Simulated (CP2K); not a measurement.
# GaSiH4SeF (SMILES F[SiH2][GaH][SeH]): a chain of runs, part 2 of 2

CP2K 2026.2.

### Step 5. The doublet anion: a geometry optimisation at GFN1-xTB (run 4)

Contents of run.inp:

```
&FORCE_EVAL
    METHOD QUICKSTEP
    &DFT
        CHARGE -1
        MULTIPLICITY 2
        UNRESTRICTED_KOHN_SHAM T
        &QS
            METHOD XTB
            EPS_DEFAULT 1.0E-10
            &XTB
                GFN_TYPE 1
                CHECK_ATOMIC_CHARGES F
            &END XTB
        &END QS
        &POISSON
            PERIODIC NONE
            POISSON_SOLVER ANALYTIC
        &END POISSON
        &SCF
            SCF_GUESS ATOMIC
            EPS_SCF 1.0E-07
            MAX_SCF 40
            &OT
                MINIMIZER CG
                PRECONDITIONER FULL_ALL
            &END OT
            &OUTER_SCF
                EPS_SCF 1.0E-07
                MAX_SCF 10
            &END OUTER_SCF
        &END SCF
        &PRINT
            &MOMENTS
                PERIODIC F
                REFERENCE COM
                MAX_MOMENT 1
            &END MOMENTS
            &MULLIKEN OFF
            &END MULLIKEN
            &HIRSHFELD OFF
            &END HIRSHFELD
        &END PRINT
    &END DFT
    &SUBSYS
        &CELL
            ABC 16.3 17.6 14.6
            PERIODIC NONE
        &END CELL
        &COORD
            UNIT bohr
            F     12.7159161    20.9193173    12.3203737
            Si    13.8536559    19.5060214    14.7537589
            Ga    16.6525595    16.1557581    13.3895392
            Se    14.7627068    12.4524334    12.0052732
            H     11.5348505    18.6929573    16.0734548
            H     14.7048471    21.6454711    16.3037917
            H     19.6470290    16.2529486    13.3310635
            H     17.0230044    11.0743148    11.3226985
        &END COORD
        &TOPOLOGY
            &CENTER_COORDINATES
            &END CENTER_COORDINATES
        &END TOPOLOGY
    &END SUBSYS
&END FORCE_EVAL

&MOTION
    &GEO_OPT
        OPTIMIZER BFGS
        MAX_ITER 100
        MAX_FORCE 4.5E-04
        RMS_FORCE 3.0E-04
    &END GEO_OPT
    &PRINT
        &TRAJECTORY
            &EACH
                GEO_OPT 1
            &END EACH
        &END TRAJECTORY
        &FORCES ON
            &EACH
                GEO_OPT 1
            &END EACH
        &END FORCES
        &RESTART OFF
        &END RESTART
        &RESTART_HISTORY OFF
        &END RESTART_HISTORY
    &END PRINT
&END MOTION

&GLOBAL
    PROJECT_NAME run
    RUN_TYPE GEO_OPT
    PRINT_LEVEL LOW
&END GLOBAL
```

Command:

```bash
$ OMP_NUM_THREADS=1 cp2k.psmp -i run.inp -o run.out
```

The log of the run:

```text
CP2K| version string:                                       CP2K version 2026.2
 CP2K| Input file name                                                   run.inp

[... 116 lines left out ...]
  Step     Update method      Time    Convergence         Total energy    Change
[... 41 lines left out ...]
  Electronic energy:                                           13.20903810109245
[... 34 lines left out ...]
  Total energy:                                              -250.51795691707329
[... 52 lines left out ...]
  Core Hamiltonian energy:                                     -0.84179515728289
[... 32 lines left out ...]
  DFTB3 3rd order energy:                                    -261.41440447209357
[... 35 lines left out ...]
  outer SCF iter =    8 RMS gradient =   0.86E-01 energy =       -247.7559878228
[... 51 lines left out ...]
  Repulsive potential energy:                                   0.05218314458109
[... 32 lines left out ...]
  Dispersion energy:                                           -0.00255685050507
[... 2 lines left out ...]
  Total energy:                                              -246.30735595285410

  outer SCF iter =   11 RMS gradient =   0.81E-01 energy =       -246.3073559529
  outer SCF loop FAILED to converge after   11 iterations or  869 steps

 *******************************************************************************
 *   ___                                                                       *
 *  /   \                                                                      *
 * [ABORT]                                                                     *
 *  \___/     SCF run NOT converged. To continue the calculation regardless,   *
 *    |             please set the keyword IGNORE_CONVERGENCE_FAILURE.         *
 *  O/|                                                                        *
 * /| |                                                                        *
 * / \                                                            qs_scf.F:702 *
 *******************************************************************************

 ===== Routine Calling Stack =====

            7 scf_env_do_scf
            6 qs_energies
            5 qs_forces
            4 cp_eval_at
            3 geoopt_bfgs
            2 cp_geo_opt
            1 CP2K
```

Wall time 15 s (1 thread of Intel Xeon Platinum 8259CL at 2.50GHz (Skylake/Cascade Lake), shared host); peak memory 0.19 GiB.

No converged result was reached.

### Step 6. The doublet anion: a geometry optimisation at GFN1-xTB (run 5)

run.inp, as its differences from that of step 5:

```diff
@@ -1 +1,32 @@
+&GLOBAL
+    PROJECT run
+    RUN_TYPE GEO_OPT
+    PRINT_LEVEL LOW
+&END GLOBAL
+! ionic moves
+&MOTION
+    &GEO_OPT
+        OPTIMIZER BFGS
+        MAX_ITER 100
+        MAX_FORCE 4.5E-04
+        RMS_FORCE 3.0E-04
+    &END GEO_OPT
+    ! extra output
+    &PRINT
+        &TRAJECTORY
+            &EACH
+                GEO_OPT 1
+            &END EACH
+        &END TRAJECTORY
+        &FORCES ON
+            &EACH
+                GEO_OPT 1
+            &END EACH
+        &END FORCES
+        &RESTART OFF
+        &END RESTART
+        &RESTART_HISTORY OFF
+        &END RESTART_HISTORY
+    &END PRINT
+&END MOTION
 &FORCE_EVAL
@@ -14,2 +45,3 @@
         &END QS
+        ! isolated system
         &POISSON
@@ -18,2 +50,3 @@
         &END POISSON
+        ! self-consistent field
         &SCF
@@ -23,3 +56,3 @@
             &OT
-                MINIMIZER CG
+                MINIMIZER DIIS
                 PRECONDITIONER FULL_ALL
@@ -65,32 +98 @@
 &END FORCE_EVAL
-
-&MOTION
-    &GEO_OPT
-        OPTIMIZER BFGS
-        MAX_ITER 100
-        MAX_FORCE 4.5E-04
-        RMS_FORCE 3.0E-04
-    &END GEO_OPT
-    &PRINT
-        &TRAJECTORY
-            &EACH
-                GEO_OPT 1
-            &END EACH
-        &END TRAJECTORY
-        &FORCES ON
-            &EACH
-                GEO_OPT 1
-            &END EACH
-        &END FORCES
-        &RESTART OFF
-        &END RESTART
-        &RESTART_HISTORY OFF
-        &END RESTART_HISTORY
-    &END PRINT
-&END MOTION
-
-&GLOBAL
-    PROJECT_NAME run
-    RUN_TYPE GEO_OPT
-    PRINT_LEVEL LOW
-&END GLOBAL
```

Command:

```bash
$ OMP_NUM_THREADS=1 cp2k.psmp -i run.inp -o run.out
```

The log of the run:

```text
CP2K| version string:                                       CP2K version 2026.2
 CP2K| Input file name                                                   run.inp

[... 120 lines left out ...]
  Step     Update method      Time    Convergence         Total energy    Change
[... 43 lines left out ...]
  Electronic energy:                                           13.20699626665043
[... 36 lines left out ...]
  Total energy:                                              -247.71299028973789
[... 56 lines left out ...]
  Core Hamiltonian energy:                                      0.81671181037264
[... 34 lines left out ...]
  DFTB3 3rd order energy:                                    -336.16357910124736
[... 37 lines left out ...]
  outer SCF iter =    8 RMS gradient =   0.29E-01 energy =       -268.5008681316
[... 55 lines left out ...]
  Repulsive potential energy:                                   0.05218314458109
[... 34 lines left out ...]
  Dispersion energy:                                           -0.00255685050507
[... 2 lines left out ...]
  Total energy:                                              -448.80806153066987

  outer SCF iter =   11 RMS gradient =   0.69E-01 energy =       -448.8080615307
  outer SCF loop FAILED to converge after   11 iterations or  440 steps

 *******************************************************************************
 *   ___                                                                       *
 *  /   \                                                                      *
 * [ABORT]                                                                     *
 *  \___/     SCF run NOT converged. To continue the calculation regardless,   *
 *    |             please set the keyword IGNORE_CONVERGENCE_FAILURE.         *
 *  O/|                                                                        *
 * /| |                                                                        *
 * / \                                                            qs_scf.F:702 *
 *******************************************************************************

 ===== Routine Calling Stack =====

            7 scf_env_do_scf
            6 qs_energies
            5 qs_forces
            4 cp_eval_at
            3 geoopt_bfgs
            2 cp_geo_opt
            1 CP2K
```

Wall time 13 s (1 thread of Intel Xeon Platinum 8259CL at 2.50GHz (Skylake/Cascade Lake), shared host); peak memory 0.19 GiB.

No converged result was reached.

### Step 7. Outcome

The summary covers parts 1 to 2.

| quantity | value |
| --- | --- |
| run 1, GFN1-xTB: total energy at the end | -13.94478 Eh |
| run 1, GFN1-xTB: dipole moment (from atomic charges alone) | 1.78 D |
| run 1, GFN1-xTB: dispersion energy | -6.71 kJ/mol |
| doublet anion, run 2 | no result (not converged) |
| doublet anion, run 3 | no result (not converged) |
| doublet anion, run 4 | no result (not converged) |
| doublet anion, run 5 | no result (not converged) |

What this shows: The dipole (run 1, GFN1-xTB) comes from point charges on the atoms alone, without atomic dipoles, so it is partial. The optimisation (run 1, GFN1-xTB) took 17 steps and changed the energy by -0.161 eV. 4 of the 5 runs did not end normally.
